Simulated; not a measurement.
# The first electron to leave Ds²⁰⁺

Aim: remove one electron from each of the outer sub-shells of Ds²⁰⁺ ([Hg] 5f(5/2: 6, 7/2: 3) 6p(1/2: 1, 3/2: 0)) in turn, let the ion relax, and find the cheapest removal. The parent's configuration is the lowest that an earlier search found at this level.

Method: Dirac Kohn-Sham, relativistic LDA (MacDonald-Vosko exchange, VWN5 correlation), spin-unpolarised, spherical densities, finite nucleus. Code: a radial shooting solver on a logarithmic mesh, Libxc functionals.

6 further runs of the same task are left out: 6 set aside as unsound or not needed.

### 1 The atom as given

| Item | Value |
| --- | --- |
| element | darmstadtium (Z = 110) |
| charge | +20 |
| electrons | 90 |
| configuration | [Hg] 5f(5/2: 6, 7/2: 3) 6p(1/2: 1, 3/2: 0) |
| nuclear rms radius | 6.0522 fm |

In the logs a row gives level, spin channel, occupation and eigenvalue; Etot, Ekin, Encl (electron-nucleus), Eh (Hartree) and Exc are energies, all in hartree; err is the last residual, it the number of iterations.

A shell typed twice in an input gives the lower j, then the higher j.

### 2 The parent, Ds²⁰⁺

The parent was computed earlier with the same settings: E = -44763.479633 hartree. Its outer levels (eV):

```
level  occupation  energy (eV)
5p3/2           4      -827.31
5d3/2           4      -677.83
5d5/2           6      -648.98
6s1/2           2      -500.56
5f5/2           6      -468.44
5f7/2           3      -461.66
6p1/2           1      -459.19
6p3/2           0      -401.10
```

### 3 Remove 6p1/2: [Hg] 5f(5/2: 6, 7/2: 3)

Input:

```text
Z 110
configuration [Hg] 5f6 5f3
relativity Dirac
functional lda_x_rel,vwn5
spin unpolarised
j_filling energy
nucleus finite rms 6.0522 fm
c 137.035999084
```

The program printed:

```text
1s1/2   1   2.0000       -6653.05883092
2s1/2   1   2.0000       -1354.04169436
2p1/2   1   2.0000       -1318.58152396
2p3/2   1   4.0000        -966.04484840
3s1/2   1   2.0000        -373.86501983
3p1/2   1   2.0000        -356.69321757
3p3/2   1   4.0000        -271.65388966
3d3/2   1   4.0000        -244.86645334
3d5/2   1   6.0000        -229.86159685
4s1/2   1   2.0000        -117.78987812
4p1/2   1   2.0000        -109.44274958
4p3/2   1   4.0000         -85.29678052
4d3/2   1   4.0000         -72.29782155
4d5/2   1   6.0000         -68.28096984
4f5/2   1   6.0000         -51.12518269
4f7/2   1   8.0000         -49.94290109
5s1/2   1   2.0000         -42.22762843
5p1/2   1   2.0000         -38.50554696
5p3/2   1   4.0000         -31.45058230
5d3/2   1   4.0000         -25.94913746
5d5/2   1   6.0000         -24.88242214
5f5/2   1   6.0000         -18.22577315
5f7/2   1   3.0000         -17.97282346
6s1/2   1   2.0000         -19.31971712
Etot -44746.15116828737
Ekin 62228.09092530311
Encl -120974.84347579474
Eh 14496.995332529023
Exc -496.3939503247692
err 8.593275366265955e-09
it 15
```

E − E(parent) = 471.53 eV.

### 4 Remove 5f7/2: [Hg] 5f(5/2: 6, 7/2: 2) 6p(1/2: 1, 3/2: 0)

Settings, as their differences from step 3:

```diff
@@ -1,3 +1,3 @@
 Z 110
-configuration [Hg] 5f6 5f3
+configuration [Hg] 5f6 5f2 6p1 6p0
 relativity Dirac
```

The program printed:

```text
1s1/2   1   2.0000       -6653.20958694
2s1/2   1   2.0000       -1354.27809302
2p1/2   1   2.0000       -1318.80008116
2p3/2   1   4.0000        -966.28861506
3s1/2   1   2.0000        -374.15900055
3p1/2   1   2.0000        -356.98268055
3p3/2   1   4.0000        -271.94943201
3d3/2   1   4.0000        -245.16040057
3d5/2   1   6.0000        -230.15786997
4s1/2   1   2.0000        -118.06653867
4p1/2   1   2.0000        -109.71960194
4p3/2   1   4.0000         -85.56649010
4d3/2   1   4.0000         -72.56946147
4d5/2   1   6.0000         -68.55094091
4f5/2   1   6.0000         -51.40464071
4f7/2   1   8.0000         -50.22128683
5s1/2   1   2.0000         -42.46389467
5p1/2   1   2.0000         -38.73916896
5p3/2   1   4.0000         -31.65993781
5d3/2   1   4.0000         -26.14944372
5d5/2   1   6.0000         -25.07530456
5f5/2   1   6.0000         -18.40116815
5f7/2   1   2.0000         -18.14481991
6s1/2   1   2.0000         -19.42734430
6p1/2   1   1.0000         -17.88420230
6p3/2   1   0.0000         -15.66927143
Etot -44745.926243733265
Ekin 62237.55651274492
Encl -120962.67939777518
Eh 14475.023786302896
Exc -495.82714500590174
err 5.633016456819573e-09
it 15
```

E − E(parent) = 477.65 eV.

### 5 Remove 5f5/2: [Hg] 5f(5/2: 5, 7/2: 3) 6p(1/2: 1, 3/2: 0)

Settings, as their differences from step 4:

```diff
@@ -1,3 +1,3 @@
 Z 110
-configuration [Hg] 5f6 5f2 6p1 6p0
+configuration [Hg] 5f5 5f3 6p1 6p0
 relativity Dirac
```

The program printed:

```text
1s1/2   1   2.0000       -6653.23005157
2s1/2   1   2.0000       -1354.29924873
2p1/2   1   2.0000       -1318.82110065
2p3/2   1   4.0000        -966.30977511
3s1/2   1   2.0000        -374.17803650
3p1/2   1   2.0000        -357.00211020
3p3/2   1   4.0000        -271.96767388
3d3/2   1   4.0000        -245.17976826
3d5/2   1   6.0000        -230.17695190
4s1/2   1   2.0000        -118.08152300
4p1/2   1   2.0000        -109.73464925
4p3/2   1   4.0000         -85.58122062
4d3/2   1   4.0000         -72.58425054
4d5/2   1   6.0000         -68.56563904
4f5/2   1   6.0000         -51.41935451
4f7/2   1   8.0000         -50.23591105
5s1/2   1   2.0000         -42.47541041
5p1/2   1   2.0000         -38.75050963
5p3/2   1   4.0000         -31.66931981
5d3/2   1   4.0000         -26.15827393
5d5/2   1   6.0000         -25.08363824
5f5/2   1   5.0000         -18.40849872
5f7/2   1   3.0000         -18.15193871
6s1/2   1   2.0000         -19.43130232
6p1/2   1   1.0000         -17.88789200
6p3/2   1   0.0000         -15.67216960
Etot -44745.66978960999
Ekin 62236.847670958785
Encl -120960.47179833843
Eh 14473.753317291512
Exc -495.7989795218556
err 5.7066955502230525e-09
it 15
```

E − E(parent) = 484.63 eV.

### 6 Remove 6s1/2: [Xe] 4f14 5d10 5f(5/2: 6, 7/2: 3) 6s1 6p(1/2: 1, 3/2: 0)

Settings, as their differences from step 5:

```diff
@@ -1,3 +1,3 @@
 Z 110
-configuration [Hg] 5f5 5f3 6p1 6p0
+configuration [Xe] 4f14 5d10 5f6 5f3 6s1 6p1 6p0
 relativity Dirac
```

The program printed:

```text
1s1/2   1   2.0000       -6653.06888353
2s1/2   1   2.0000       -1354.06361003
2p1/2   1   2.0000       -1318.59906107
2p3/2   1   4.0000        -966.06634999
3s1/2   1   2.0000        -373.89183749
3p1/2   1   2.0000        -356.71894090
3p3/2   1   4.0000        -271.68085330
3d3/2   1   4.0000        -244.89322637
3d5/2   1   6.0000        -229.88865354
4s1/2   1   2.0000        -117.81865530
4p1/2   1   2.0000        -109.47123797
4p3/2   1   4.0000         -85.32548616
4d3/2   1   4.0000         -72.32656130
4d5/2   1   6.0000         -68.30973384
4f5/2   1   6.0000         -51.15413110
4f7/2   1   8.0000         -49.97186150
5s1/2   1   2.0000         -42.25515900
5p1/2   1   2.0000         -38.53285734
5p3/2   1   4.0000         -31.47659774
5d3/2   1   4.0000         -25.97445188
5d5/2   1   6.0000         -24.90722690
5f5/2   1   6.0000         -18.24900380
5f7/2   1   3.0000         -17.99578764
6s1/2   1   1.0000         -19.33682864
6p1/2   1   1.0000         -17.79962022
6p3/2   1   0.0000         -15.60215637
Etot -44744.614318357184
Ekin 62225.74395146237
Encl -120968.70092669457
Eh 14494.67835417799
Exc -496.3356973029752
err 8.29985907591797e-09
it 15
```

E − E(parent) = 513.35 eV.

### 7 Results

```
        case                                       final configuration  Δ-SCF (eV)  −ε of the level emptied (eV)
remove 6p1/2                                   [Hg] 5f(5/2: 6, 7/2: 3)      471.53                        459.19
remove 5f7/2                [Hg] 5f(5/2: 6, 7/2: 2) 6p(1/2: 1, 3/2: 0)      477.65                        461.66
remove 5f5/2                [Hg] 5f(5/2: 5, 7/2: 3) 6p(1/2: 1, 3/2: 0)      484.63                        468.44
remove 6s1/2  [Xe] 4f14 5d10 5f(5/2: 6, 7/2: 3) 6s1 6p(1/2: 1, 3/2: 0)      513.35                        500.56
```

What this shows: Removal from 6p1/2 costs least (471.53 eV), ahead of 5f7/2 (477.65 eV). 6p1/2 is also the highest occupied level of the parent.

Timing: 5 timed runs behind this needed 0.13 to 0.14 s of wall time each (median 0.13 s), on one thread (processor not recorded).
